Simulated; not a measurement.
# SrHfN2: the cell at several levels of theory, part 2 of 3

The system is an ordered 4-atom cell of SrHfN2 on the rocksalt lattice (R-3m), a generated structure that needn't be the ground state.

Plane waves. Earlier steps stand in the parts before.

## 3. Relaxing with r2SCAN

Start: the result of step 2.

input.yaml reads:

```yaml
crystal:
  lattice:
    - [1.6796463054, 0.9697442466, 5.9200990242]
    - [-1.6796463054, 0.9697442466, 5.9200990242]
    - [0.0, -1.9394884931, 5.9200990242]
  atoms:
    - { symbol: Sr, position: [1.0, 0.0, 0.0] }
    - { symbol: Hf, position: [0.5, 0.5, 0.5] }
    - { symbol: "N", position: [0.2329926157, 0.2329926157, 0.2329926157] }
    - { symbol: "N", position: [0.7670073843, 0.7670073843, 0.7670073843] }
kpoints:
  mp_grid: { grid: [8, 8, 8] }
hamiltonian:
  xc: r2scan
scf:
  occupations: { method: fermi_dirac, width: 0.02 }
relax:
  f_tol: 0.005
  cell: {}
output:
  write_density: true
  write_potential: true
  elf: true
  volumetric_format: npy
```

Launch:

```
$ dft run input.yaml --threads 2 --pin off --max-ram 2211MiB --backend cpu --events-out ev --progress --plain --runs-dir out
```

The log of the run:

```text
Warning: RAYON_NUM_THREADS=2 ignored (pool sized by the plan → 2); use --threads N
basis.fft_grid_basis auto: the FFT boxes are laid along the combinations [[1, -1, 0], [0, 1, 0], [0, -1, 1]] of the cell's own vectors, 3.359, 6.230 and 3.359 Å long. The dense box has 25×48×25 points. Along the cell's own vectors, as sized, it would have 48×48×48, 3.69 times as many. Of the 12 symmetry operations that the crystal satisfies within crystal.symmetry.tolerance (time reversal apart; of a slab, those that keep its plane) the dense box along the cell's own vectors carries 12, and the one as laid loses 8 of those. basis.fft_grid_basis: typed keeps the cell's own vectors: state it where this run's energies or levels are differenced outside the engine with another run's, or held beside a run that keeps those vectors. Those combinations have planes normal to reciprocal vector 3, as the cell's own vectors have. Each planar average written beside output.write_density, output.write_potential has a row for each plane of the box: 25. The volumetric files lie along those combinations, not along the cell's own vectors: a cube or XSF file states them, and fields.json those of NumPy files.
Engine: dft, aarch64-unknown-linux-gnu
Pseudopotentials: kind: paw
Pseudopotential: Sr, paw, valence charge 10, recommended cutoff 500 eV (meta_gga), Sr.paw
Pseudopotential: Hf, paw, valence charge 26, recommended cutoff 500 eV (meta_gga), Hf.paw
Pseudopotential: N, paw, valence charge 5, recommended cutoff 500 eV (meta_gga), N.paw
Functional definition: r2SCAN
  parameter k0 = 0.174
  parameter k1 = 0.065
  parameter a1 = 4.9479
  exchange = r2scan_x(k0 = k0, k1 = k1, a1 = a1)
  correlation = r2scan_c
Crystal: 4 atoms, lattice volume = 57.857 Å³
Basis set: ecut = 500 eV, 1473 PW (Γ), FFT grids on a1−a2, a2, −a2+a3, exchange–correlation on 100×192×100 points (64 copies of the dense FFT grid, shifted against one another)
Bands: 28, of which v1, the nominal top of the filled ones, is band 23 counted from 1 (22 counted from 0)
Symmetry: 12 space group operations
Space group: R-3m (ITA 166), of the structure as read, at distance tolerance 3.9e-5 Å
k-points: 65 of 512
Non-local potential: Sr, projectors of the file, l = 0: 3, l = 1: 2, l = 2: 2
Non-local potential: Hf, projectors of the file, l = 0: 3, l = 1: 2, l = 2: 2, l = 3: 3
Non-local potential: N, projectors of the file, l = 0: 2, l = 1: 2, l = 2: 1
PAW form: soft (Blöchl's): semilocal exchange-correlation on the pseudo side does not see the compensation charge
PAW frozen core: Sr, regenerated for the run's functional (the file was generated under x = pbe(κ = 0.804, μ = 0.2195149727645171), c = pbe(β = 0.06672455060314922))
PAW frozen core: Hf, regenerated for the run's functional (the file was generated under x = pbe(κ = 0.804, μ = 0.2195149727645171), c = pbe(β = 0.06672455060314922))
PAW frozen core: N, regenerated for the run's functional (the file was generated under x = pbe(κ = 0.804, μ = 0.2195149727645171), c = pbe(β = 0.06672455060314922))
PAW one-centre angular grid: Sr, 302 points (default); XC on 160 Gauss nodes
PAW one-centre angular grid: Hf, 974 points (default); XC on 160 Gauss nodes
PAW one-centre angular grid: N, 302 points (default); XC on 160 Gauss nodes
Initial density: superposition of atomic densities (neutral atoms: chi_scale 0, normalization atom), corrected by the library's trained network
Initial wavefunctions: pseudopotential atomic-orbital guess
Functional: x = r2scan, c = r2scan; τ floored in thin density (d = 2e-4 eV/Å³)
SCF iter   1: F=—  HF=-20064.083106 eV  |F-HF|=—  |Δ(HF+E_count)|=         —  Δρ=1.00e-2  dr2=6.43e-2  dr2_τ=2.21e-1  ethr=1.77e-3  ⟨swp⟩=8.2  Hψ=9126  notcnv=0
preconditioner: auto → Resta (q_TF=auto, 2.626 Å⁻¹)  ε∞=4.3  [insulator: Δε(μ)=0.759 eV  Ē_g=17.395 eV  σ=0.020 eV  W_gap=1.00  n_scr=22 (ndim 8)  ℏωp=31.6 eV  f_vac=0.000  D(μ)=0.00/eV (n_scr^D=0)  ε∞_Penn≈4.3]
SCF iter   2: F=—  HF=-20064.194004 eV  |F-HF|=—  |Δ(HF+E_count)|=   1.11e-1  Δρ=5.23e-3  dr2=1.20e-2  dr2_τ=1.89e-3  ethr=1.40e-4  ⟨swp⟩=2.8  Hψ=4158  notcnv=0  defer=64
SCF iter   3: F=—  HF=-20064.193830 eV  |F-HF|=—  |Δ(HF+E_count)|=   1.74e-4  Δρ=3.17e-3  dr2=2.95e-3  dr2_τ=3.77e-4  ethr=2.61e-5  ⟨swp⟩=2.1  Hψ=2866  notcnv=0  defer=64
SCF iter   4: F=—  HF=-20064.194031 eV  |F-HF|=—  |Δ(HF+E_count)|=   2.01e-4  Δρ=8.23e-4  dr2=5.17e-4  dr2_τ=1.11e-4  ethr=6.41e-6  ⟨swp⟩=2.0  Hψ=2836  notcnv=0  defer=64
SCF iter   5: F=—  HF=-20064.193935 eV  |F-HF|=—  |Δ(HF+E_count)|=   9.61e-5  Δρ=2.28e-4  dr2=2.17e-5  dr2_τ=2.02e-6  ethr=1.12e-6  ⟨swp⟩=2.0  Hψ=2731  notcnv=0  defer=64
SCF iter   6: F=—  HF=-20064.193942 eV  |F-HF|=—  |Δ(HF+E_count)|=   7.25e-6  Δρ=6.17e-5  dr2=3.04e-6  dr2_τ=1.83e-7  ethr=4.72e-8  ⟨swp⟩=2.1  Hψ=2946  notcnv=0  defer=64
SCF iter   7: F=—  HF=-20064.193942 eV  |F-HF|=—  |Δ(HF+E_count)|=   2.79e-7  Δρ=2.98e-5  dr2=7.10e-7  dr2_τ=5.74e-8  ethr=6.60e-9  ⟨swp⟩=2.0  Hψ=2731  notcnv=0  defer=64
SCF iter   8: F=-20064.193942 eV  HF=-20064.193942 eV  |F-HF|=5.51e-8  |Δ(HF+E_count)|=   9.41e-8  Δρ=1.04e-5  dr2=7.88e-8  dr2_τ=1.41e-9  ethr=2.17e-10  ⟨swp⟩=7.9  Hψ=13109  notcnv=0
SCF 1 converged in 8 iterations: F = -20064.193942 eV  dr2 = 7.88e-8
relax step   1: F+E_penalty+E_count = -20064.19394168 eV  Δ(F+E_penalty+E_count) = +0.000e0 eV  max|allowed force component| = 1.272e-1 eV/Å  Δτ_max = 0.0000 Å  P = -2.381 GPa  Ω = 57.857 Å³  (8 SCF iters, dr2 threshold 1.00e-7 eV, accepted)
Crystal: 4 atoms, lattice volume = 56.265 Å³
Basis set: ecut = 500 eV, 1419 PW (Γ), FFT grids on a1−a2, a2, −a2+a3, exchange–correlation on 100×192×100 points (64 copies of the dense FFT grid, shifted against one another)
Initial density: handed on by an earlier stage of this run
Initial wavefunctions: those handed on with the density
iter 1 solved again at ethr=7.60e-6 eV; its pass at ethr=3.10e-3 eV (dr2=3.50e-3 eV) is discarded
SCF iter   1: F=—  HF=-20064.167789 eV  |F-HF|=—  |Δ(HF+E_count)|=         —  Δρ=2.57e-3  dr2=3.76e-3  dr2_τ=2.27e-2  ethr=7.60e-6  ⟨swp⟩=2.1  Hψ=10916  notcnv=0
preconditioner: auto → Resta (q_TF=auto, 2.638 Å⁻¹)  ε∞=4.4  [insulator: Δε(μ)=0.620 eV  Ē_g=17.307 eV  σ=0.020 eV  W_gap=1.00  n_scr=22 (ndim 8)  ℏωp=32.1 eV  f_vac=0.000  D(μ)=0.00/eV (n_scr^D=0)  ε∞_Penn≈4.4]
SCF iter   2: F=—  HF=-20064.194100 eV  |F-HF|=—  |Δ(HF+E_count)|=   2.63e-2  Δρ=1.07e-3  dr2=7.29e-4  dr2_τ=7.83e-5  ethr=7.60e-6  ⟨swp⟩=2.3  Hψ=3662  notcnv=0
SCF iter   3: F=—  HF=-20064.194121 eV  |F-HF|=—  |Δ(HF+E_count)|=   2.15e-5  Δρ=4.60e-4  dr2=1.05e-4  dr2_τ=1.04e-5  ethr=1.58e-6  ⟨swp⟩=2.0  Hψ=2785  notcnv=0
SCF iter   4: F=—  HF=-20064.194141 eV  |F-HF|=—  |Δ(HF+E_count)|=   2.01e-5  Δρ=2.87e-4  dr2=6.54e-5  dr2_τ=7.74e-6  ethr=2.28e-7  ⟨swp⟩=2.0  Hψ=3180  notcnv=0
SCF iter   5: F=—  HF=-20064.194127 eV  |F-HF|=—  |Δ(HF+E_count)|=   1.46e-5  Δρ=6.30e-5  dr2=2.72e-6  dr2_τ=2.06e-7  ethr=1.42e-7  ⟨swp⟩=2.0  Hψ=2774  notcnv=0
SCF iter   6: F=—  HF=-20064.194126 eV  |F-HF|=—  |Δ(HF+E_count)|=   6.65e-7  Δρ=2.82e-5  dr2=2.69e-7  dr2_τ=2.87e-8  ethr=8.70e-10  ⟨swp⟩=8.0  Hψ=14672  notcnv=0
SCF iter   7: F=-20064.194126 eV  HF=-20064.194126 eV  |F-HF|=4.85e-9  |Δ(HF+E_count)|=   4.18e-7  Δρ=6.26e-6  dr2=1.63e-8  dr2_τ=3.24e-9  ethr=5.84e-10  ⟨swp⟩=9.8  Hψ=13623  notcnv=0
SCF 2 converged in 7 iterations: F = -20064.194126 eV  dr2 = 1.63e-8
  Residual-converged pass: ⟨swp⟩=1.0  Hψ=2080  notcnv=0  max |occ|·‖R‖ = 7.1e-9 eV (tolerance 1.0e-8 eV)  dr2=1.63e-8  dr2_τ=3.24e-9  dr2_onsite=3.81e-9  max |Δocc| = 2.5e-18
relax step   2: F+E_penalty+E_count = -20064.19412636 eV  Δ(F+E_penalty+E_count) = -1.847e-4 eV  max|allowed force component| = 8.288e-2 eV/Å  Δτ_max = 0.0043 Å  P = +2.347 GPa  Ω = 56.265 Å³  energy of the carried Pulay correction = +3.879e-4 eV  (7 SCF iters, dr2 threshold 4.00e-7 eV, rejected (line search))
Crystal: 4 atoms, lattice volume = 57.080 Å³
Basis set: ecut = 500 eV, 1425 PW (Γ), FFT grids on a1−a2, a2, −a2+a3, exchange–correlation on 100×192×100 points (64 copies of the dense FFT grid, shifted against one another)
iter 1 solved again at ethr=2.38e-6 eV; its pass at ethr=3.10e-3 eV (dr2=1.09e-3 eV) is discarded
SCF iter   1: F=—  HF=-20064.193750 eV  |F-HF|=—  |Δ(HF+E_count)|=         —  Δρ=1.25e-3  dr2=9.00e-4  dr2_τ=8.34e-3  ethr=2.38e-6  ⟨swp⟩=2.4  Hψ=10721  notcnv=0
preconditioner: auto → Resta (q_TF=auto, 2.632 Å⁻¹)  ε∞=4.4  [insulator: Δε(μ)=0.629 eV  Ē_g=17.256 eV  σ=0.020 eV  W_gap=1.00  n_scr=22 (ndim 8)  ℏωp=31.9 eV  f_vac=0.001  D(μ)=0.00/eV (n_scr^D=0)  ε∞_Penn≈4.4]
SCF iter   2: F=—  HF=-20064.200545 eV  |F-HF|=—  |Δ(HF+E_count)|=   6.80e-3  Δρ=5.84e-4  dr2=2.58e-4  dr2_τ=2.00e-5  ethr=1.96e-6  ⟨swp⟩=2.0  Hψ=3642  notcnv=0
SCF iter   3: F=—  HF=-20064.200532 eV  |F-HF|=—  |Δ(HF+E_count)|=   1.29e-5  Δρ=2.14e-4  dr2=2.27e-5  dr2_τ=3.15e-6  ethr=5.60e-7  ⟨swp⟩=2.0  Hψ=2742  notcnv=0
SCF iter   4: F=—  HF=-20064.200538 eV  |F-HF|=—  |Δ(HF+E_count)|=   5.39e-6  Δρ=1.30e-4  dr2=1.31e-5  dr2_τ=1.40e-6  ethr=4.94e-8  ⟨swp⟩=2.0  Hψ=2795  notcnv=0
SCF iter   5: F=—  HF=-20064.200537 eV  |F-HF|=—  |Δ(HF+E_count)|=   4.33e-7  Δρ=1.90e-5  dr2=1.52e-7  dr2_τ=3.26e-8  ethr=2.84e-8  ⟨swp⟩=2.0  Hψ=2794  notcnv=0
SCF iter   6: F=—  HF=-20064.200536 eV  |F-HF|=—  |Δ(HF+E_count)|=   1.26e-6  Δρ=1.71e-5  dr2=8.88e-8  dr2_τ=1.92e-8  ethr=3.30e-10  ⟨swp⟩=2.0  Hψ=3315  notcnv=0
SCF iter   7: F=—  HF=-20064.200536 eV  |F-HF|=—  |Δ(HF+E_count)|=   1.11e-8  Δρ=4.00e-6  dr2=6.02e-9  dr2_τ=1.65e-9  ethr=1.93e-10  ⟨swp⟩=2.0  Hψ=3191  notcnv=0
SCF iter   8: F=—  HF=-20064.200536 eV  |F-HF|=—  |Δ(HF+E_count)|=   1.75e-9  Δρ=2.04e-6  dr2=2.49e-9  dr2_τ=1.43e-10  ethr=1.31e-11  ⟨swp⟩=2.0  Hψ=2782  notcnv=0
SCF iter   9: F=—  HF=-20064.200536 eV  |F-HF|=—  |Δ(HF+E_count)|=  3.86e-10  Δρ=5.83e-7  dr2=2.08e-10  dr2_τ=8.05e-12  ethr=5.42e-12  ⟨swp⟩=2.1  Hψ=2272  notcnv=0
SCF iter  10: F=-20064.200536 eV  HF=-20064.200536 eV  |F-HF|=7.28e-12  |Δ(HF+E_count)|=  1.46e-11  Δρ=4.91e-8  dr2=1.25e-12  dr2_τ=2.04e-13  ethr=1.00e-12  ⟨swp⟩=7.0  Hψ=9552  notcnv=0
SCF 3 converged in 10 iterations: F = -20064.200536 eV  dr2 = 1.25e-12
relax step   3: F+E_penalty+E_count = -20064.20053618 eV  Δ(F+E_penalty+E_count) = -6.594e-3 eV  max|allowed force component| = 1.097e-2 eV/Å  Δτ_max = 0.0039 Å  P = +0.013 GPa  Ω = 57.080 Å³  energy of the carried Pulay correction = +1.879e-4 eV  (10 SCF iters, accepted)
[... 10 lines left out ...]
relax step   4: F+E_penalty+E_count = -20064.20027321 eV  Δ(F+E_penalty+E_count) = +2.630e-4 eV  max|allowed force component| = 1.507e-2 eV/Å  Δτ_max = 0.0011 Å  P = -0.025 GPa  Ω = 57.074 Å³  energy of the carried Pulay correction = +1.894e-4 eV  (5 SCF iters, dr2 threshold 2.28e-7 eV, rejected (line search))
[... 11 lines left out ...]
relax step   5: F+E_penalty+E_count = -20064.20061379 eV  Δ(F+E_penalty+E_count) = -7.761e-5 eV  max|allowed force component| = 1.038e-2 eV/Å  Δτ_max = 0.0010 Å  P = -0.005 GPa  Ω = 57.074 Å³  energy of the carried Pulay correction = +1.895e-4 eV  (8 SCF iters, accepted)
[... 7 lines left out ...]
relax step   6: F+E_penalty+E_count = -20064.20061858 eV  Δ(F+E_penalty+E_count) = -4.782e-6 eV  max|allowed force component| = 9.209e-5 eV/Å  Δτ_max = 0.0005 Å  P = -0.000 GPa  Ω = 57.077 Å³  energy of the carried Pulay correction = +1.886e-4 eV  (3 SCF iters, dr2 threshold 6.74e-9 eV, accepted)
Initial wavefunctions: pseudopotential atomic-orbital guess (no wavefunctions were taken with the density)
iter 1 solved again at ethr=2.04e-6 eV; its pass at ethr=3.10e-3 eV (dr2=9.36e-4 eV) is discarded
SCF iter   1: F=—  HF=-20064.200438 eV  |F-HF|=—  |Δ(HF+E_count)|=         —  Δρ=2.36e-5  dr2=3.72e-8  dr2_τ=1.56e-7  ethr=2.04e-6  ⟨swp⟩=3.1  Hψ=13724  notcnv=0
eigensolver tolerance schedule: the retry pair's looser diagonalisation over-reported the residual by 25146.60 of it (diagonalisation noise at an unbounded share of the residual, at the tolerance the schedule requests for it); recorded, not acted on — ethr = c·dr2/N_el stays at c = 1.0e-1
preconditioner: auto → Resta (q_TF=auto, 2.632 Å⁻¹)  ε∞=4.4  [insulator: Δε(μ)=0.632 eV  Ē_g=17.260 eV  σ=0.020 eV  W_gap=1.00  n_scr=22 (ndim 8)  ℏωp=31.9 eV  f_vac=0.000  D(μ)=0.00/eV (n_scr^D=0)  ε∞_Penn≈4.4]
SCF iter   2: F=—  HF=-20064.200434 eV  |F-HF|=—  |Δ(HF+E_count)|=   3.54e-6  Δρ=1.36e-5  dr2=1.95e-8  dr2_τ=1.58e-8  ethr=8.09e-11  ⟨swp⟩=4.0  Hψ=5452  notcnv=0
SCF iter   3: F=—  HF=-20064.200434 eV  |F-HF|=—  |Δ(HF+E_count)|=   2.01e-8  Δρ=6.18e-6  dr2=4.41e-9  dr2_τ=3.33e-9  ethr=4.23e-11  ⟨swp⟩=2.0  Hψ=2796  notcnv=0
SCF iter   4: F=—  HF=-20064.200434 eV  |F-HF|=—  |Δ(HF+E_count)|=   5.42e-9  Δρ=2.41e-6  dr2=1.79e-9  dr2_τ=4.84e-10  ethr=9.58e-12  ⟨swp⟩=2.0  Hψ=2990  notcnv=0
SCF iter   5: F=—  HF=-20064.200434 eV  |F-HF|=—  |Δ(HF+E_count)|=  2.22e-10  Δρ=4.26e-7  dr2=5.71e-11  dr2_τ=1.32e-11  ethr=3.89e-12  ⟨swp⟩=2.0  Hψ=2795  notcnv=0
SCF iter   6: F=-20064.200434 eV  HF=-20064.200434 eV  |F-HF|=7.28e-12  |Δ(HF+E_count)|=  4.37e-11  Δρ=7.08e-8  dr2=2.85e-12  dr2_τ=3.16e-13  ethr=1.00e-12  ⟨swp⟩=6.9  Hψ=9461  notcnv=0
SCF 7 converged in 6 iterations: F = -20064.200434 eV  dr2 = 2.85e-12
relax step   7: F+E_penalty+E_count = -20064.20043427 eV  Δ(F+E_penalty+E_count) = +1.843e-4 eV  max|allowed force component| = 8.548e-5 eV/Å  Δτ_max = 0.0000 Å  P = -0.000 GPa  Ω = 57.077 Å³  stress off target by 1.15e-3 GPa  SCF on the basis re-selected at this cell (its energy is not comparable with the rows above)  (6 SCF iters)
basis re-selected at this cell: Δ(F+E_penalty+E_count) = +1.843e-4 eV, ΔP = +0.000 GPa vs the last step (what re-selecting the basis moved, of the pressure what is left beyond the Pulay correction that the steps carried, after the strain that the cell walked since its last selection, with what the two solves' SCF thresholds leave and, on support functions, any second-order correction that the steps lacked; it is no measure of the basis error at this ecutwfc). This SCF's stress stands 1.15e-3 GPa from its target on what of the cell is left free (relax.cell.stress_tol is 5.00e-2 GPa) and its largest allowed force component is 8.55e-5 eV/Å (relax.f_tol is 5.00e-3 eV/Å): within both
SCF converged after 6 iterations
Free energy (F): -20064.200434 eV
Harris-Foulkes:  -20064.200434 eV  (|F-HF|=7.28e-12)
Internal energy: -20064.200434 eV  (E = F + TS)
E sigma→0 (E₀):  -20064.200434 eV
Fermi energy:    14.713268 eV
--- Per-component energies (eV) ---
  E_band       = -55.939542
  E_kinetic    = 931.955154
  E_local      = -7539.711216  (includes V_loc(G=0)·N_el)
  E_nonlocal   = -956.550152
  E_hartree    = 3387.779494
  E_xc         = -569.203614
  E_vxc        = -643.680880  (∫ρ·V_xc dr)
  E_paw        = -9924.069685  (= ΣΔE_a)
  E_vpaw       = 1343.147358  (= ΣTr[D̂ρ^β])
  E_aug_tail   = 0.000034  (compensation charges beyond the density's cutoff)
  E_vtau       = 33.341084  (kinetic-family band-sum trace: ∫τ·v_τ [+ j·A + Jᵃ·Aᵃ] dr)
  E_ewald      = -5394.516805
  E_core_change = 0.116356  (= ΣΔE_core)
  E_smearing   = -0.000000  (= −TS)
  E_closure    = -0.000000  (closes the sum)
  Σ components = -20064.200434   (vs F -20064.200434, Δ=0.00e0)
--- Forces (eV/Å), atoms counted from 1 ---
  atom   1  Sr     0.00000000     0.00000000     0.00000000
  atom   2  Hf     0.00000000     0.00000000    -0.00000000
  atom   3  N      0.00000000    -0.00000000    -0.00008548
  atom   4  N      0.00000000     0.00000000     0.00008548
  max |Σ_I F_I| component: 2.31e-18 eV/Å
--- Stress (GPa, compression-positive) ---
        0.000276       0.000000       0.000000
        0.000000       0.000276      -0.000000
        0.000000      -0.000000      -0.001152
  P = ⅓ Tr σ = -0.0002 GPa (-0.002 kbar)
--- Band table (eV; the first three rows and the last of 65) ---
  k-point 0: bands = ["-48.4310", "-20.7456", "-16.5896", "-16.2181", "-16.2181", "-2.6768", "-1.6179", "-1.6179", "-0.2424", "2.0702", "3.1737", "3.1858", "3.1858", "3.2044", "3.2044", "3.2592", "3.5024", "9.8610", "11.4015", "11.4015", "14.2031", "14.4006", "14.4006", "17.2087", "17.8424", "17.8424", "18.5724", "20.2507"]
  k-point 1: bands = ["-48.4277", "-20.7148", "-16.5744", "-16.2905", "-16.2332", "-2.6030", "-1.9485", "-1.6692", "0.0843", "1.9339", "3.1767", "3.1901", "3.1923", "3.1999", "3.2037", "3.2520", "3.4319", "10.2082", "11.4550", "11.5478", "13.3276", "14.0100", "14.0475", "17.4230", "17.9846", "18.4087", "19.0973", "19.7778"]
  k-point 2: bands = ["-48.4197", "-20.6393", "-16.5387", "-16.4594", "-16.2693", "-2.5938", "-2.3810", "-1.7903", "0.6856", "1.6253", "3.1832", "3.1894", "3.1985", "3.2034", "3.2191", "3.2361", "3.3308", "10.7700", "11.3327", "11.8589", "12.0440", "13.4869", "13.6849", "17.0832", "18.4500", "19.4479", "19.4986", "20.0432"]
  k-point 64: bands = ["-48.4310", "-20.7485", "-16.5809", "-16.2181", "-16.2181", "-2.9526", "-1.6184", "-1.6184", "0.8726", "1.2513", "3.1735", "3.1851", "3.1851", "3.2041", "3.2041", "3.2592", "3.3421", "10.8897", "11.5748", "11.5748", "12.5148", "13.9430", "13.9430", "17.8828", "18.2195", "18.2195", "18.4008", "20.4415"]
--- Relaxed structure (6 steps of the walk, 4 accepted, 1 SCFs on fresh bases) ---
  F+E_penalty+E_count = -20064.20043427 eV   max|allowed force component| = 8.548e-5 eV/Å   (the final SCF, on the basis selected at the relaxed cell)
  cell:  # Å, volume = 57.0773 Å³
    - [1.6705994984261703, 0.9645210701410234, 5.903752242922105]
    - [-1.6705994984261703, 0.9645210701410234, 5.903752242922105]
    - [-1.629870461018699e-33, -1.9290421402321851, 5.903752242930253]
  atoms:
    - { symbol: Sr, position: [0.9999999999999998, -5.551115123125783e-17, 0.0] }
    - { symbol: Hf, position: [0.5, 0.5, 0.5] }
    - { symbol: N, position: [0.23280271500238073, 0.23280271500238073, 0.23280271500238067] }
    - { symbol: N, position: [0.7671972849976193, 0.7671972849976193, 0.7671972849976193] }
```

It took 53 s on 2 threads of Arm Neoverse V2, shared host; peak memory 0.56 GiB.

Ionic steps:

| step | energy change (meV/atom) | largest force (eV/Å) | pressure (GPa) | volume (Å³/atom) |
| --- | --- | --- | --- | --- |
| 1 | 0.0 | 0.1272 | -2.38 | 14.464 |
| 2* | 0.0 | 0.0829 | 2.35 | 14.066 |
| 3 | -1.6 | 0.0110 | 0.01 | 14.270 |
| 4* | -1.6 | 0.0151 | -0.03 | 14.269 |
| 5 | -1.7 | 0.0104 | 0.00 | 14.268 |
| 6 | -1.7 | 0.0001 | 0.00 | 14.269 |
| 7 | -1.6 | 0.0001 | 0.00 | 14.269 |

A star marks a trial step that the optimiser took back.

The table lists every geometry solved, with passes on a fresh basis, whose energies don't compare exactly with the rows above.

|  | before | after | change |
| --- | --- | --- | --- |
| a (Å) | 3.359 | 3.341 | -0.54 % |
| c (Å) | 17.760 | 17.711 | -0.28 % |
| volume (Å³/atom) | 14.464 | 14.269 | -1.35 % |
| shortest distance (Å) | 2.269 | 2.257 | -0.54 % |
| space group | R-3m | R-3m | same |

Axes a, b and c in the maps are those of this run's conventional cell (a, b, c = 3.341, 3.341, 17.711 Å).

Density in a lattice plane of the grid's cell (edges 3.34 and 17.71 Å, at 0.000 of the third edge), which holds Sr and Hf and N.

Ten even steps from '0' (0.04 e/Å³) to '9' (34.06 e/Å³):
```
000000
000000
000000
000000
000000
000000
000000
000000
000000
920002
000000
000000
000000
000000
000000
000000
000000
000000
000000
000000
```
Columns run along the first of these edges and rows up along the second, over one cell in 6 and 20 even steps from the bottom left corner. Atoms in the plane (fractional): Sr at (0.00, 0.00), Hf at (1.00, 0.50), N at (0.00, 0.23), N at (1.00, 0.77).

ELF in the same plane.

Values, 12 rows by 6 columns:
```
0.03 0.07 0.54 0.74 0.54 0.07
0.54 0.23 0.10 0.25 0.09 0.23
0.44 0.82 0.54 0.08 0.54 0.82
0.06 0.04 0.48 0.76 0.49 0.04
0.06 0.17 0.54 0.62 0.54 0.17
0.75 0.83 0.09 0.15 0.09 0.83
0.06 0.17 0.54 0.62 0.54 0.17
0.06 0.04 0.49 0.76 0.48 0.04
0.44 0.82 0.54 0.08 0.54 0.82
0.54 0.23 0.09 0.25 0.10 0.23
0.03 0.07 0.54 0.74 0.54 0.07
0.00 0.81 0.48 0.03 0.48 0.81
```
Columns run along the first of these edges and rows up along the second, over one cell in 6 and 12 even steps from the bottom left corner. Atoms in the plane (fractional): Sr at (0.00, 0.00), Hf at (1.00, 0.50), N at (0.00, 0.23), N at (1.00, 0.77).

Both are smooth fields of the valence electrons: close to the nuclei they are not physical.

Outside the cores ELF peaks at 0.84 in the shell around N, 0.7 Å from N.

(Part 2 of 3 ends here.)
